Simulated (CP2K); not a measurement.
# GFN1-xTB run of GeN2H4 (SMILES [NH2][Ge][NH2])

Aim: the vertical ionisation energy of GeN2H4 at GFN1-xTB, from 2 runs. 

The calculation is run with CP2K 2026.2.

6 further runs of the same task are left out: 6 that didn't finish.

## (1) The structure to begin with

GeN2H4 has 7 atoms, charge 0, and is taken as a singlet. As SMILES, `[NH2][Ge][NH2]`. The coordinates come from a PBE0-D4/def2-TZVP relaxation. This is one conformer, not always the lowest.

Bond lengths: N1–Ge2 1.827 Å, Ge2–N3 1.827 Å, N1–H4 1.006 Å, N1–H5 1.008 Å, N3–H6 1.008 Å, N3–H7 1.006 Å. Angles: N1–Ge2–N3 97.3°, Ge2–N1–H4 120.9°, Ge2–N1–H5 126.9°, Ge2–N3–H6 126.9°, Ge2–N3–H7 120.9°, H4–N1–H5 112.3°, H6–N3–H7 112.3°.

## (2) A single-point energy at GFN1-xTB

The input, calc.inp:

```
&GLOBAL
  PROJECT_NAME calc
  RUN_TYPE ENERGY
  PRINT_LEVEL MEDIUM
&END GLOBAL
&FORCE_EVAL
  METHOD QS
  &DFT
    &QS
      METHOD XTB
      EPS_DEFAULT 1.0E-10
      &XTB
        GFN_TYPE 1
        CHECK_ATOMIC_CHARGES F
      &END XTB
    &END QS
    &POISSON
      PERIODIC NONE
      POISSON_SOLVER ANALYTIC
    &END POISSON
    &SCF
      SCF_GUESS ATOMIC
      EPS_SCF 1.0E-07
      MAX_SCF 40
      &OT
        MINIMIZER DIIS
        PRECONDITIONER FULL_ALL
      &END OT
      &OUTER_SCF
        EPS_SCF 1.0E-07
        MAX_SCF 5
      &END OUTER_SCF
    &END SCF
    &PRINT
      &MOMENTS
        PERIODIC F
        REFERENCE COM
        MAX_MOMENT 1
      &END MOMENTS
      &MO_CUBES
        NLUMO 1
        NHOMO -1
        WRITE_CUBE F
      &END MO_CUBES
      &HIRSHFELD OFF
      &END HIRSHFELD
    &END PRINT
  &END DFT
  &SUBSYS
    &CELL
      ABC 16 14.3 14.3
      PERIODIC NONE
    &END CELL
    &COORD
      N     -1.179700     0.092100    -0.683900
      Ge    -0.069700    -1.237600    -0.102500
      N      1.194700    -0.165000     0.665000
      H     -2.029900    -0.124000    -1.176400
      H     -1.047800     1.084700    -0.566600
      H      1.191600     0.842500     0.702200
      H      2.002000    -0.560700     1.116500
    &END COORD
    &TOPOLOGY
      &CENTER_COORDINATES
      &END CENTER_COORDINATES
    &END TOPOLOGY
  &END SUBSYS
&END FORCE_EVAL
```

Command:

```sh
OMP_NUM_THREADS=1 cp2k.psmp -i calc.inp -o calc.out
```

What it wrote:

```text
CP2K| version string:                                       CP2K version 2026.2
[...]
 GLOBAL| Method name                                                        CP2K
[...]
 GLOBAL| Run type                                                         ENERGY
[...]
                             - Atoms:                                          7
[...]
                             - Spherical basis functions:                     25
[...]
 Number of electrons:                                                         18
[...]
     1 OT DIIS     0.15E+00    0.0     0.24563542       -10.0385467041 -1.00E+01
[...]
    10 OT DIIS     0.15E+00    0.0     0.00000004       -10.2264185031 -8.15E-13
  *** SCF run converged in    10 steps ***
[...]
 TB_DIPOLE| Moment [Debye]         -0.02545866      -0.35038226      -0.02194237
 TB_DIPOLE| Derivative [a.u.]       0.00000000       0.00000000       0.00000000
[...]
 ENERGY| Total FORCE_EVAL ( QS ) energy [hartree]            -10.226418503102956
[...]
```

Run time: 5.4 s. Hardware: 1 thread of AMD EPYC (Zen 3), shared host; peak memory 0.25 GiB.

## (3) The doublet cation

The input, run.inp:

```
&GLOBAL
  PROJECT_NAME run
  RUN_TYPE ENERGY
  PRINT_LEVEL MEDIUM
&END GLOBAL

&FORCE_EVAL
  METHOD QS
  &DFT
    CHARGE 1
    MULTIPLICITY 2
    SPIN_POLARIZED T
    &QS
      METHOD XTB
      EPS_DEFAULT 1.0E-10
      &XTB
        GFN_TYPE 1
        CHECK_ATOMIC_CHARGES F
      &END XTB
    &END QS
    # cluster boundary conditions
    &POISSON
      PERIODIC NONE
      POISSON_SOLVER ANALYTIC
    &END POISSON
    # SCF settings
    &SCF
      SCF_GUESS ATOMIC
      EPS_SCF 1.0E-07
      MAX_SCF 40
      &OT
        MINIMIZER CG
        PRECONDITIONER FULL_SINGLE_INVERSE
        LINESEARCH 3PNT
      &END OT
      &OUTER_SCF
        EPS_SCF 1.0E-07
        MAX_SCF 10
      &END OUTER_SCF
    &END SCF
    &PRINT
      &MOMENTS
        PERIODIC F
        REFERENCE COM
        MAX_MOMENT 1
      &END MOMENTS
      &MO_CUBES
        NLUMO 1
        NHOMO -1
        WRITE_CUBE F
      &END MO_CUBES
      &HIRSHFELD OFF
      &END HIRSHFELD
    &END PRINT
  &END DFT
  &SUBSYS
    &CELL
      ABC 16 14.3 14.3
      PERIODIC NONE
    &END CELL
    &COORD
      N     -1.179700     0.092100    -0.683900
      Ge    -0.069700    -1.237600    -0.102500
      N      1.194700    -0.165000     0.665000
      H     -2.029900    -0.124000    -1.176400
      H     -1.047800     1.084700    -0.566600
      H      1.191600     0.842500     0.702200
      H      2.002000    -0.560700     1.116500
    &END COORD
    &TOPOLOGY
      &CENTER_COORDINATES
      &END CENTER_COORDINATES
    &END TOPOLOGY
  &END SUBSYS
&END FORCE_EVAL
```

Command:

```sh
OMP_NUM_THREADS=1 cp2k.psmp run.inp > run.out
```

What it wrote:

```text
CP2K| version string:                                       CP2K version 2026.2
[...]
 GLOBAL| Method name                                                        CP2K
[...]
 GLOBAL| Run type                                                         ENERGY
[...]
                             - Atoms:                                          7
[...]
                             - Spherical basis functions:                     25
[...]
 Number of electrons:                                                          9
[...]
     1 OT CG       0.64E-01    0.1     0.22006576        -9.1091608783 -9.11E+00
[...]
    34 OT CG       0.63E-01    0.0     0.00000005        -9.7193503330 -1.67E-13
  *** SCF run converged in    34 steps ***
[...]
 TB_DIPOLE| Moment [Debye]          0.10879260       1.78582384       0.14451443
 TB_DIPOLE| Derivative [a.u.]       0.00000000       0.00000000       0.00000000
[...]
 ENERGY| Total FORCE_EVAL ( QS ) energy [hartree]             -9.719350332986030
[...]
```

It took 8.5 s on 1 thread of AMD EPYC (Zen 3), shared host; peak memory 0.25 GiB.

## (4) Results

Level: GFN1-xTB.

| quantity | value |
| --- | --- |
| singlet GeN2H4: total energy | -10.22642 Eh |
| singlet GeN2H4: dipole moment (from atomic charges alone) | 0.35 D |
| singlet GeN2H4: HOMO energy | -10.34 eV |
| singlet GeN2H4: dispersion energy | -4.50 kJ/mol |
| doublet cation: total energy | -9.71935 Eh |
| doublet cation: HOMO energy (highest over α and β) | -17.29 eV |
| doublet cation: dispersion energy | -4.50 kJ/mol |
| vertical ionisation energy (to the doublet cation) | 13.798 eV |

What this shows: Removing an electron at fixed nuclei costs 13.80 eV (318 kcal/mol). xTB total energies overstate such differences by several eV unless an empirical shift is taken off; none is applied here. The dipole (singlet GeN2H4) comes from point charges on the atoms alone, without atomic dipoles, so it is partial.
